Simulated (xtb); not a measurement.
# Zn2H2Cl2 ((ClZn-mu-H)2) at 4 levels

Wanted: a comparison of 4 runs (GFN-FF) of Zn2H2Cl2 ((ClZn-mu-H)2). 

The results are computed with xtb 6.7.1 later snapshot.

## Step 1: Starting point

The species is Zn2H2Cl2 (6 atoms), meant as a singlet with charge 0. Geometry: a GFN1-xTB relaxation, a rough one for these elements and not checked as a minimum.

Bond lengths: Zn1–Cl2 2.078 Å, Zn1–Zn4 2.415 Å, Zn4–Cl5 2.078 Å, Zn1–H3 1.754 Å, Zn4–H6 1.755 Å. Angles: Cl2–Zn1–Zn4 178.3°, Zn1–Zn4–Cl5 178.4°, Cl2–Zn1–H3 134.1°, H3–Zn1–Zn4 47.5°, Zn1–Zn4–H6 47.5°, Cl5–Zn4–H6 134.1°.

## Step 2: A single-point energy at GFN-FF (ALPB benzaldehyde) (run 1)

File start.xyz:

```xyz
6

Zn    -0.32434    -1.13042     0.27252
Cl    -0.90529    -3.08291     0.68362
H      0.18211     0.22738     1.26101
Zn     0.32732     1.12994    -0.27229
Cl     0.89729     3.08568    -0.68469
H     -0.17710    -0.22967    -1.26016
```

Command:

```bash
xtb start.xyz --gfnff --sp --alpb benzaldehyde | tee start.out
```

Log:

```text
* xtb version 6.7.1
[...]
      * Solvation model:               ALPB
        Solvent                        benzaldehyde
[...]
        Solvent mass                       1.0612E+02 g/mol
[...]
         ::                     SUMMARY                     ::
         :::::::::::::::::::::::::::::::::::::::::::::::::::::
         :: total energy              -0.201464630602 Eh    ::
         :: total w/o Gsolv           -0.188977983150 Eh    ::
         :: w/o Gsasa/hb/shift        -0.190200294862 Eh    ::
         :: gradient norm              0.036601567241 Eh/a0 ::
         ::.................................................::
         :: bond energy               -0.189738896898 Eh    ::
         :: angle energy               0.002768809280 Eh    ::
         :: torsion energy             0.000017979744 Eh    ::
         :: repulsion energy           0.009206005335 Eh    ::
         :: electrostat energy        -0.008333917950 Eh    ::
         :: dispersion energy         -0.003069004207 Eh    ::
         :: HB energy                  0.000000000000 Eh    ::
         :: XB energy                  0.000000000000 Eh    ::
         :: bonded atm energy          0.000171041545 Eh    ::
         :: external energy            0.000000000000 Eh    ::
[...]
molecular dipole:
                 x           y           z       tot (Debye)
 q only:        0.003      -0.001       0.000       0.008
           -------------------------------------------------
          | TOTAL ENERGY               -0.201464630602 Eh   |
          | GRADIENT NORM               0.036601567241 Eh/α |
           -------------------------------------------------
########################################################################
[WARNING] Runtime exception occurred
-1- gfnff_setup: Could not read topology file.
########################################################################
[...]
```

Standard error:

```text
normal termination of xtb
```

Wall time 0.013 s (1 thread of Arm Neoverse V2, shared host).

## Step 3: A single-point energy at GFN-FF (ALPB dmf) (run 2)

File .CHRG:

```
0
```

File .UHF:

```
0
```

File geom.xyz:

```xyz
6
Cl2H2Zn2
Zn    -0.32434    -1.13042     0.27252
Cl    -0.90529    -3.08291     0.68362
H      0.18211     0.22738     1.26101
Zn     0.32732     1.12994    -0.27229
Cl     0.89729     3.08568    -0.68469
H     -0.17710    -0.22967    -1.26016
```

Command:

```bash
xtb geom.xyz --gff --alpb dmf -P 1 | tee xtb.out
```

Log:

```text
* xtb version 6.7.1
[...]
      * Solvation model:               ALPB
        Solvent                        dmf
[...]
        Solvent mass                       7.3100E+01 g/mol
[...]
         ::                     SUMMARY                     ::
         :::::::::::::::::::::::::::::::::::::::::::::::::::::
         :: total energy              -0.202153324674 Eh    ::
         :: total w/o Gsolv           -0.188905084281 Eh    ::
         :: w/o Gsasa/hb/shift        -0.190186717203 Eh    ::
         :: gradient norm              0.036941536594 Eh/a0 ::
         ::.................................................::
         :: bond energy               -0.189738896898 Eh    ::
         :: angle energy               0.002768809280 Eh    ::
         :: torsion energy             0.000017979744 Eh    ::
         :: repulsion energy           0.009206005335 Eh    ::
         :: electrostat energy        -0.008261019081 Eh    ::
         :: dispersion energy         -0.003069004207 Eh    ::
         :: HB energy                  0.000000000000 Eh    ::
         :: XB energy                  0.000000000000 Eh    ::
         :: bonded atm energy          0.000171041545 Eh    ::
         :: external energy            0.000000000000 Eh    ::
[...]
molecular dipole:
                 x           y           z       tot (Debye)
 q only:        0.003      -0.001       0.000       0.008
           -------------------------------------------------
          | TOTAL ENERGY               -0.202153324674 Eh   |
          | GRADIENT NORM               0.036941536594 Eh/α |
           -------------------------------------------------
########################################################################
[WARNING] Runtime exception occurred
-1- gfnff_setup: Could not read topology file.
########################################################################
[...]
```

Standard error:

```text
normal termination of xtb
```

Wall time 0.013 s (1 thread of Arm Neoverse V2, shared host).

## Step 4: A single-point energy at GFN-FF (ALPB ether) (run 3)

File xcontrol:

```
$chrg 0
$spin 0
$end
```

File start.xyz:

```xyz
6
(ClZn-mu-H)2
Zn    -0.324340    -1.130420     0.272520
Cl    -0.905290    -3.082910     0.683620
H      0.182110     0.227380     1.261010
Zn     0.327320     1.129940    -0.272290
Cl     0.897290     3.085680    -0.684690
H     -0.177100    -0.229670    -1.260160
```

Command:

```bash
xtb start.xyz -I xcontrol --alpb ether --gff --sp > xtb.out 2> xtb.err
```

Log:

```text
* xtb version 6.7.1
[...]
      * Solvation model:               ALPB
        Solvent                        ether
[...]
        Solvent mass                       7.4120E+01 g/mol
[...]
         ::                     SUMMARY                     ::
         :::::::::::::::::::::::::::::::::::::::::::::::::::::
         :: total energy              -0.200578888347 Eh    ::
         :: total w/o Gsolv           -0.188941044546 Eh    ::
         :: w/o Gsasa/hb/shift        -0.190171801704 Eh    ::
         :: gradient norm              0.036707227904 Eh/a0 ::
         ::.................................................::
         :: bond energy               -0.189738896898 Eh    ::
         :: angle energy               0.002768809280 Eh    ::
         :: torsion energy             0.000017979744 Eh    ::
         :: repulsion energy           0.009206005335 Eh    ::
         :: electrostat energy        -0.008296979346 Eh    ::
         :: dispersion energy         -0.003069004207 Eh    ::
         :: HB energy                  0.000000000000 Eh    ::
         :: XB energy                  0.000000000000 Eh    ::
         :: bonded atm energy          0.000171041545 Eh    ::
         :: external energy            0.000000000000 Eh    ::
[...]
molecular dipole:
                 x           y           z       tot (Debye)
 q only:        0.003      -0.001       0.000       0.008
           -------------------------------------------------
          | TOTAL ENERGY               -0.200578888347 Eh   |
          | GRADIENT NORM               0.036707227904 Eh/α |
           -------------------------------------------------
########################################################################
[WARNING] Runtime exception occurred
-1- gfnff_setup: Could not read topology file.
########################################################################
[...]
```

Standard error:

```text
normal termination of xtb
```

It took 0.013 s on 1 thread of Arm Neoverse V2, shared host.

## Step 5: A single-point energy at GFN-FF (ALPB water) (run 4)

xcontrol is that of step 4.

File struc.xyz:

```xyz
6
Cl2H2Zn2
Zn    -0.324340    -1.130420     0.272520
Cl    -0.905290    -3.082910     0.683620
H      0.182110     0.227380     1.261010
Zn     0.327320     1.129940    -0.272290
Cl     0.897290     3.085680    -0.684690
H     -0.177100    -0.229670    -1.260160
```

Command:

```bash
xtb struc.xyz --alpb water --input xcontrol --scc --gff --parallel 1 > xtb.out 2> xtb.err
```

Log:

```text
* xtb version 6.7.1
[...]
      * Solvation model:               ALPB
        Solvent                        water
[...]
        Solvent mass                       1.8000E+01 g/mol
[...]
         ::                     SUMMARY                     ::
         :::::::::::::::::::::::::::::::::::::::::::::::::::::
         :: total energy              -0.198186810239 Eh    ::
         :: total w/o Gsolv           -0.187836711638 Eh    ::
         :: w/o Gsasa/hb/shift        -0.191550784244 Eh    ::
         :: gradient norm              0.036450523067 Eh/a0 ::
         ::.................................................::
         :: bond energy               -0.189738896898 Eh    ::
         :: angle energy               0.002768809280 Eh    ::
         :: torsion energy             0.000017979744 Eh    ::
         :: repulsion energy           0.009206005335 Eh    ::
         :: electrostat energy        -0.007192646438 Eh    ::
         :: dispersion energy         -0.003069004207 Eh    ::
         :: HB energy                  0.000000000000 Eh    ::
         :: XB energy                  0.000000000000 Eh    ::
         :: bonded atm energy          0.000171041545 Eh    ::
         :: external energy            0.000000000000 Eh    ::
[...]
molecular dipole:
                 x           y           z       tot (Debye)
 q only:        0.003      -0.001       0.000       0.009
           -------------------------------------------------
          | TOTAL ENERGY               -0.198186810239 Eh   |
          | GRADIENT NORM               0.036450523067 Eh/α |
           -------------------------------------------------
########################################################################
[WARNING] Runtime exception occurred
-1- gfnff_setup: Could not read topology file.
########################################################################
[...]
```

Standard error:

```text
normal termination of xtb
```

It took 0.013 s on 1 thread of Arm Neoverse V2, shared host.

## Step 6: Overview of the runs

| run | level | energy (Eh) | dipole moment (D) | dispersion energy (kJ/mol) | solvation energy (kJ/mol) | wall time |
| --- | --- | --- | --- | --- | --- | --- |
| 1 | GFN-FF (ALPB benzaldehyde) | -0.201465 | 0.01 | -8.06 | -32.8 | 0.013 s |
| 2 | GFN-FF (ALPB dmf) | -0.202153 | 0.01 | -8.06 | -34.8 | 0.013 s |
| 3 | GFN-FF (ALPB ether) | -0.200579 | 0.01 | -8.06 | -30.6 | 0.013 s |
| 4 | GFN-FF (ALPB water) | -0.198187 | 0.01 | -8.06 | -27.2 | 0.013 s |

## Step 7: What came out

```
                                  quantity         value
     run 4: steric energy (arbitrary zero)   -0.19819 Eh
run 4: dipole moment (from atomic charges)        0.01 D
                  run 4: dispersion energy  -8.06 kJ/mol
         run 4: solvent term in the energy  -27.2 kJ/mol
```

What this shows: Over the runs the total energy spans 0.108 eV. All runs together took 0.052 s, the longest 0.013 s.
